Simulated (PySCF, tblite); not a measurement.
# C2H10B3GeN3: geometry, infrared bands and NMR shifts

What infrared bands and NMR shifts should C2H10B3GeN3 (`C=CB1NB[N]([GeH3])BN1`) show?

The runs use tblite 0.8.0 and PySCF 2.14.0, with density-fitted response routines of our own; the level of theory stands in each step. All values are computed, except where a source is named. Atoms are numbered from 0 throughout.

### 1 The starting structure

19 atoms, charge 0, multiplicity 1; geometry from: force field or distance geometry start.

Bonds of the start (Å): C0–C1 1.32, C1–B2 1.58, B2–N3 1.51, N3–B4 1.52, B4–N5 1.52, N5–Ge6 1.81, N5–B7 1.50, B7–N8 1.53, N8–B2 1.54, C0–H9 1.08, C0–H10 1.10, C1–H11 1.08, N3–H12 1.05, B4–H13 1.18, Ge6–H14 1.54, Ge6–H15 1.57, Ge6–H16 1.56, B7–H17 1.19, N8–H18 1.07.

### 2 Geometry optimisation with GFN2-xTB

The job: settings as JSON, then the geometry in Å.

```
{"job": {"kind": "relax", "xc": "GFN2-xTB", "basis": "xTB"}, "charge": 0, "multiplicity": 1}
C     -3.578900    -0.148000    -0.339100
C     -2.756700     0.519500     0.440900
B     -1.181100     0.425800     0.303000
N     -0.344700     0.205000     1.546000
B      1.116900     0.547500     1.304700
N      1.591700     0.176100    -0.090900
Ge     3.363400    -0.145500    -0.279000
B      0.639300    -0.752500    -0.778800
N     -0.727400    -0.122100    -1.064800
H     -3.272800    -0.796700    -1.144300
H     -4.653900    -0.008900    -0.138700
H     -3.131300     1.145200     1.243500
H     -0.344100    -0.806300     1.844400
H      1.449900     1.614100     1.689600
H      3.921300    -1.304600     0.564900
H      4.262500     1.106300     0.020700
H      3.622100    -0.532800    -1.769200
H      0.582700    -1.877400    -0.383800
H     -0.568800     0.764500    -1.636700
```

Command:

```bash
> OMP_NUM_THREADS=1 python probes_run.py task.json out
```

One launch serves the whole session: the jobs run in the order shown.

What it wrote:

```text
step      E/eV     max force
  0    -646.80587    3.510
  1    -647.45371    2.539
  2    -648.01043    1.911
  3    -648.19407    1.168
  4    -648.29865    0.682
  5    -648.34018    0.620
  6    -648.39449    0.634
  7    -648.44535    0.721
  8    -648.52957    0.835
  9    -648.61784    0.984
 10    -648.75442    1.147
 11    -648.91637    1.079
 12    -649.10906    2.095
 13    -649.16096    2.453
 14    -649.31444    2.680
 15    -649.54348    1.572
 16    -649.72612    0.851
 17    -650.01371    1.183
 18    -650.26291    1.268
 19    -650.45070    1.082
 20    -650.55582    0.928
 21    -650.66720    1.096
 22    -650.76846    0.977
 23    -650.87349    0.744
 24    -650.93975    0.572
 25    -651.00126    0.519
 26    -651.05095    0.554
 27    -651.09479    0.600
 28    -651.12464    0.482
 29    -651.14732    0.389
 30    -651.16146    0.328
 31    -651.17452    0.264
 32    -651.18169    0.317
 33    -651.19032    0.280
 34    -651.19536    0.176
 35    -651.19870    0.120
 36    -651.20106    0.125
 37    -651.20307    0.130
 38    -651.20513    0.122
 39    -651.20755    0.117
 40    -651.21003    0.112
 41    -651.21214    0.090
 42    -651.21373    0.082
 43    -651.21517    0.082
 44    -651.21680    0.093
 45    -651.21838    0.110
 46    -651.21976    0.094
 47    -651.22108    0.077
 48    -651.22247    0.078
 49    -651.22371    0.076
 50    -651.22453    0.069
 51    -651.22504    0.058
 52    -651.22549    0.048
 53    -651.22603    0.057
 54    -651.22659    0.059
 55    -651.22707    0.055
 56    -651.22748    0.052
 57    -651.22794    0.051
 58    -651.22848    0.053
 59    -651.22904    0.053
 60    -651.22955    0.050
 61    -651.23004    0.051
 62    -651.23051    0.067
 63    -651.23089    0.058
 64    -651.23111    0.031
 65    -651.23124    0.027
 66    -651.23135    0.024
 67    -651.23148    0.037
 68    -651.23163    0.040
 69    -651.23178    0.029
 70    -651.23192    0.030
 71    -651.23209    0.038
 72    -651.23232    0.046
 73    -651.23262    0.053
 74    -651.23289    0.045
 75    -651.23310    0.032
 76    -651.23326    0.030
 77    -651.23343    0.036
 78    -651.23366    0.038
 79    -651.23391    0.033
 80    -651.23413    0.038
 81    -651.23432    0.035
 82    -651.23450    0.035
 83    -651.23465    0.030
 84    -651.23477    0.026
 85    -651.23487    0.020
 86    -651.23496    0.023
 87    -651.23505    0.021
 88    -651.23512    0.018
 89    -651.23518    0.019
 90    -651.23524    0.022
 91    -651.23533    0.025
 92    -651.23543    0.022
 93    -651.23553    0.025
 94    -651.23563    0.027
 95    -651.23574    0.029
 96    -651.23588    0.034
 97    -651.23600    0.023
 98    -651.23608    0.021
 99    -651.23613    0.018
100    -651.23617    0.020
101    -651.23623    0.021
102    -651.23629    0.016
103    -651.23633    0.016
104    -651.23636    0.013
105    -651.23639    0.012
106    -651.23642    0.013
107    -651.23644    0.011
108    -651.23646    0.012
109    -651.23647    0.008
```

The steps of the relaxation: (not every step is listed)

| step | energy from step 0 (eV) | largest force (eV/Å) |
| --- | --- | --- |
| 0 | 0.0000 | 3.5105 |
| 1 | -0.6478 | 2.5388 |
| 2 | -1.2046 | 1.9109 |
| 3 | -1.3882 | 1.1682 |
| 4 | -1.4928 | 0.6816 |
| 5 | -1.5343 | 0.6196 |
| 6 | -1.5886 | 0.6336 |
| 7 | -1.6395 | 0.7214 |
| 8 | -1.7237 | 0.8354 |
| 17 | -3.2078 | 1.1827 |
| 26 | -4.2451 | 0.5539 |
| 35 | -4.3928 | 0.1201 |
| 44 | -4.4109 | 0.0930 |
| 53 | -4.4202 | 0.0565 |
| 62 | -4.4246 | 0.0671 |
| 71 | -4.4262 | 0.0376 |
| 80 | -4.4283 | 0.0378 |
| 89 | -4.4293 | 0.0193 |
| 98 | -4.4302 | 0.0214 |
| 104 | -4.4305 | 0.0129 |
| 105 | -4.4305 | 0.0121 |
| 106 | -4.4305 | 0.0133 |
| 107 | -4.4306 | 0.0107 |
| 108 | -4.4306 | 0.0117 |
| 109 | -4.4306 | 0.0082 |

Distances of close pairs at the start and the end, largest changes first:

```
   bond  before (Å)  after (Å)  change (Å)
  B2–N8       1.542      1.420      -0.122
  B7–N8       1.532      1.412      -0.120
  N3–B4       1.520      1.411      -0.109
  B2–N3       1.514      1.423      -0.092
  B4–N5       1.520      1.430      -0.090
  N5–B7       1.498      1.428      -0.069
Ge6–H15       1.570      1.502      -0.068
Ge6–H16       1.561      1.498      -0.063
```

The final coordinates are the input of the step that follows.

### 3 Harmonic vibrations with GFN2-xTB

The job: settings as JSON, then the geometry in Å.

```
{"job": {"kind": "ir", "xc": "GFN2-xTB", "basis": "xTB"}, "charge": 0, "multiplicity": 1}
C     -3.705325    -0.110162    -0.265532
C     -2.757425     0.353183     0.540124
B     -1.211418     0.201622     0.326361
N     -0.295591     0.586451     1.344630
B      1.104191     0.463851     1.210837
N      1.638090    -0.068628    -0.004062
Ge     3.461509    -0.251748    -0.151150
B      0.754451    -0.461241    -1.055333
N     -0.637331    -0.316795    -0.864240
H     -3.470456    -0.646621    -1.172228
H     -4.759161     0.012931    -0.064961
H     -3.085089     0.875303     1.435092
H     -0.666564     0.963445     2.203872
H      1.825450     0.794941     2.081319
H      3.949802    -1.346189     0.759670
H      4.123405     1.033540     0.254745
H      3.795718    -0.587741    -1.572223
H      1.181643    -0.895070    -2.062592
H     -1.255702    -0.591820    -1.611905
```

What it wrote:

```text
mode    cm-1     km/mol
  1      26.5      0.01
  2      36.2      0.22
  3      69.5      0.06
  4     127.1      0.16
  5     177.6      0.91
  6     206.4      2.79
  7     251.3      1.16
  8     252.2      7.34
  9     327.7      1.05
 10     404.7      4.22
 11     442.1      5.30
 12     511.6      7.70
 13     528.2     12.26
 14     560.0     97.82
 15     564.0     85.24
 16     638.2     36.38
 17     701.0      0.20
 18     706.0      1.99
 19     707.7      1.89
 20     766.4    439.27
 21     797.4    225.70
 22     799.1     49.03
 23     814.8    240.69
 24     839.5    151.87
 25     850.7     27.06
 26     920.9     19.21
 27     953.9      9.32
 28     988.8      3.26
 29    1015.8     13.39
 30    1041.9     12.83
 31    1072.2     37.55
 32    1121.2      1.35
 33    1133.0      5.03
 34    1216.3      0.77
 35    1253.3      0.53
 36    1305.3     29.81
 37    1317.3    110.28
 38    1372.3    479.97
 39    1414.0    797.84
 40    1429.7    205.12
 41    1670.2     20.12
 42    1928.4    170.94
 43    2004.2    494.56
 44    2043.3    417.69
 45    2545.9    271.89
 46    2556.9    176.05
 47    3005.7     64.39
 48    3072.2     49.50
 49    3086.2     75.54
 50    3453.6      2.83
 51    3459.4      1.46
```

Which atoms move in the most intense modes:

```
cm⁻¹  km/mol                               atoms
 766   439.3        H16 39 %, H15 31 %, H14 24 %
 797   225.7         H17 36 %, H18 20 %, B7 17 %
 815   240.7        H16 53 %, H15 22 %, H14 19 %
1372   480.0  B2 35 %, N5 15 %, B7 12 %, N3 11 %
1414   797.8  N8 19 %, N3 17 %, B4 12 %, B2 11 %
2004   494.6                  H15 51 %, H14 42 %
2043   417.7                  H16 74 %, H15 21 %
2546   271.9                            H13 87 %
```

### 4 Shielding tensors: PBE0/pcSseg-1

Settings changed since step 3:

```diff
@@ -1,2 +1,2 @@
-{"job": {"kind": "ir", "xc": "GFN2-xTB", "basis": "xTB"}, "charge": 0, "multiplicity": 1}
+{"job": {"kind": "nmr", "xc": "PBE0", "basis": "pcSseg-1"}, "charge": 0, "multiplicity": 1}
 C     -3.705325    -0.110162    -0.265532
```

Level: GIAO PBE0/pcSseg-1 NMR shielding, non-relativistic, gas phase.

What it wrote:

```text
coarse grid: 73400 points
cycle   1  E = -2397.2379305217  dE =  5.546e-01  |g| = 1.027e+00  |ddm| = 4.010e+00
cycle   2  E = -2397.1553808310  dE =  8.255e-02  |g| = 1.175e+00  |ddm| = 1.303e+00
cycle   3  E = -2397.3542058216  dE = -1.988e-01  |g| = 1.728e-01  |ddm| = 8.658e-01
cycle   4  E = -2397.3599336564  dE = -5.728e-03  |g| = 6.908e-02  |ddm| = 1.516e-01
cycle   5  E = -2397.3608082463  dE = -8.746e-04  |g| = 1.387e-02  |ddm| = 5.193e-02
cycle   6  E = -2397.3608505543  dE = -4.231e-05  |g| = 4.344e-03  |ddm| = 1.181e-02
cycle   7  E = -2397.3608543459  dE = -3.792e-06  |g| = 7.640e-04  |ddm| = 3.305e-03
final grid: 155776 points
cycle   8  E = -2397.3607988766  dE = -3.965e-08  |g| = 9.126e-04  |ddm| = 2.196e-03
cycle   9  E = -2397.3607987356  dE =  1.410e-07  |g| = 1.267e-03  |ddm| = 1.709e-03
cycle  10  E = -2397.3607990278  dE = -2.922e-07  |g| = 1.811e-04  |ddm| = 9.410e-04
cycle  11  E = -2397.3607990349  dE = -7.074e-09  |g| = 3.011e-05  |ddm| = 1.361e-04
cycle  12  E = -2397.3607990351  dE = -1.928e-10  |g| = 4.661e-06  |ddm| = 2.618e-05
converged SCF energy = -2397.3607990351

GIAO shielding tensors (ppm)
atom      isotropic    diamagn.    paramagn.     s11        s22        s33       span
  0 C       47.982     254.259    -206.277    -79.088     54.297    168.737    247.825
  1 C       42.331     260.272    -217.940    -77.836     36.817    168.012    245.848
  2 B       75.006     196.308    -121.302     52.476     58.530    114.012     61.537
  3 N      121.769     327.089    -205.320    -10.211    153.235    222.284    232.494
  4 B       71.094     197.441    -126.347     42.014     61.378    109.890     67.876
  5 N      136.972     333.858    -196.886    -20.263    163.815    267.365    287.629
  6 Ge    1451.331    2752.361   -1301.030   1322.113   1382.690   1649.191    327.078
  7 B       71.484     197.828    -126.344     43.189     63.603    107.660     64.472
  8 N      133.154     328.188    -195.034     -2.126    157.102    244.486    246.612
  9 H       25.417      33.126      -7.709     22.258     24.178     29.816      7.558
 10 H       25.359      27.155      -1.796     22.755     24.440     28.883      6.128
 11 H       25.303      30.784      -5.481     22.645     24.230     29.035      6.390
 12 H       25.959      32.853      -6.893     21.132     26.551     30.195      9.062
 13 H       26.814      31.614      -4.800     22.775     27.522     30.144      7.369
 14 H       26.902      27.528      -0.626     20.197     22.402     38.106     17.909
 15 H       26.918      27.562      -0.645     20.099     22.674     37.979     17.880
 16 H       26.999      27.627      -0.628     20.153     23.053     37.792     17.639
 17 H       26.866      32.501      -5.635     22.766     27.904     29.928      7.162
 18 H       25.652      35.054      -9.402     20.070     26.531     30.354     10.284
```

Wall time 93 s (1 thread of Arm Neoverse N1, shared host); peak memory 1.1 GiB.

Shifts follow as δ = σ(reference) − σ, with reference shieldings (ppm) from runs at the same level and on the same kind of geometry: 1H TMS 31.72, 13C TMS 186.9, 15N NH3 267.7, 11B BF3·OEt2 100.1, 73Ge GeMe4 1331. The references are single molecules in the gas phase, so shifts against H2O, NH3, PH3, H3PO4 or CFCl3 are not on the usual liquid scales and can be off by tens of ppm. Atoms listed in one row are averaged.

```
        atoms                                                 environment  σ (ppm)  δ (ppm)
           C1                                                   alkene CH     42.3    144.6
           C0                                        terminal =CH2 carbon     48.0    138.9
          H11                                    hydrogen on an alkene CH    25.30     6.41
          H10                          hydrogen on a terminal =CH2 carbon    25.36     6.36
           H9                          hydrogen on a terminal =CH2 carbon    25.42     6.30
     H12, H18  hydrogen on a nitrogen bonded to 2 B, in a 6-membered ring    25.81     5.91
     H13, H17     hydrogen on a boron bonded to 2 N, in a 6-membered ring    26.84     4.88
H14, H15, H16                         hydrogen on a germanium bonded to N    26.94     4.78
       B4, B7                boron bonded to 2 N, H, in a 6-membered ring     71.3     28.8
           B2                boron bonded to C, 2 N, in a 6-membered ring     75.0     25.1
       N3, N8             nitrogen bonded to 2 B, H, in a 6-membered ring    127.5    140.3
           N5            nitrogen bonded to 2 B, Ge, in a 6-membered ring    137.0    130.8
          Ge6                                  germanium bonded to N, 3 H     1451     -120
```

Charges from the same density, by scheme (e):

```
 atoms  Mulliken    IAO  Hirshfeld  ESP fit
    C0     -0.17  -0.27      -0.08    -0.31
    C1     -0.41  -0.27      -0.12    -0.39
    B2      0.56   0.30       0.19     0.65
N3, N8     -0.53  -0.44      -0.22    -0.71
B4, B7      0.38   0.17       0.15     0.38
    N5     -0.87  -0.53      -0.25    -0.32
   Ge6      0.46   0.65       0.37     0.31
```

Mayer bond orders: C0–C1 2.00, C1–B2 0.92, B2–N3 1.13, N3–B4 1.18, B4–N5 1.10, N5–Ge6 0.77, N5–B7 1.09, B7–N8 1.17, N8–B2 1.15.

Ring of atoms B2, N3, B4, N5, B7, N8: NICS(0) -2.2, NICS(1) -3.1, NICS(1)zz -4.3 ppm (means of both faces).

### 5 Summary of results

```
                                                                    quantity                                   value
                                   strongest single infrared mode (GFN2-xTB)                   1414 cm⁻¹, 798 km/mol
                                                zero-point energy (GFN2-xTB)                           83.6 kcal/mol
                                      13C shifts against TMS (PBE0/pcSseg-1)                        144.6, 138.9 ppm
      1H shifts against TMS (PBE0/pcSseg-1, means over atoms taken as alike)  6.41, 6.36, 6.30, 5.91, 4.88, 4.78 ppm
11B shifts against BF3·OEt2 (PBE0/pcSseg-1, means over atoms taken as alike)                          28.8, 25.1 ppm
     15N shifts against NH3 (PBE0/pcSseg-1, means over atoms taken as alike)                        140.3, 130.8 ppm
                                   73Ge shifts against GeMe4 (PBE0/pcSseg-1)                                -120 ppm
```

In words: The optimisation took 109 steps and gained 4.431 eV; among the close pairs (by a distance rule), B2–N8 changed most, from 1.542 to 1.420 Å. No mode is imaginary among the 51: a minimum at this level. The strongest single mode, at 1414 cm⁻¹, is spread over several atoms, N8, N3, B4, B2 among them. Unscaled tight-binding wavenumbers are off by several per cent, some by more. Its intensities can rank the bands wrongly. C1 (alkene CH) lies farthest downfield among carbon, at 144.6 ppm; the olefinic region. H11 (hydrogen on an alkene CH) lies farthest downfield among hydrogen, at 6.41 ppm; attached to an sp2 carbon and in the plane of the double bond. At PBE0/pcSseg-1: The largest span, 327 ppm, is at Ge6, where the paramagnetic term is -1301 ppm. Spin-orbit coupling is left out, which matters for shieldings and couplings at and beside the heavy atoms.
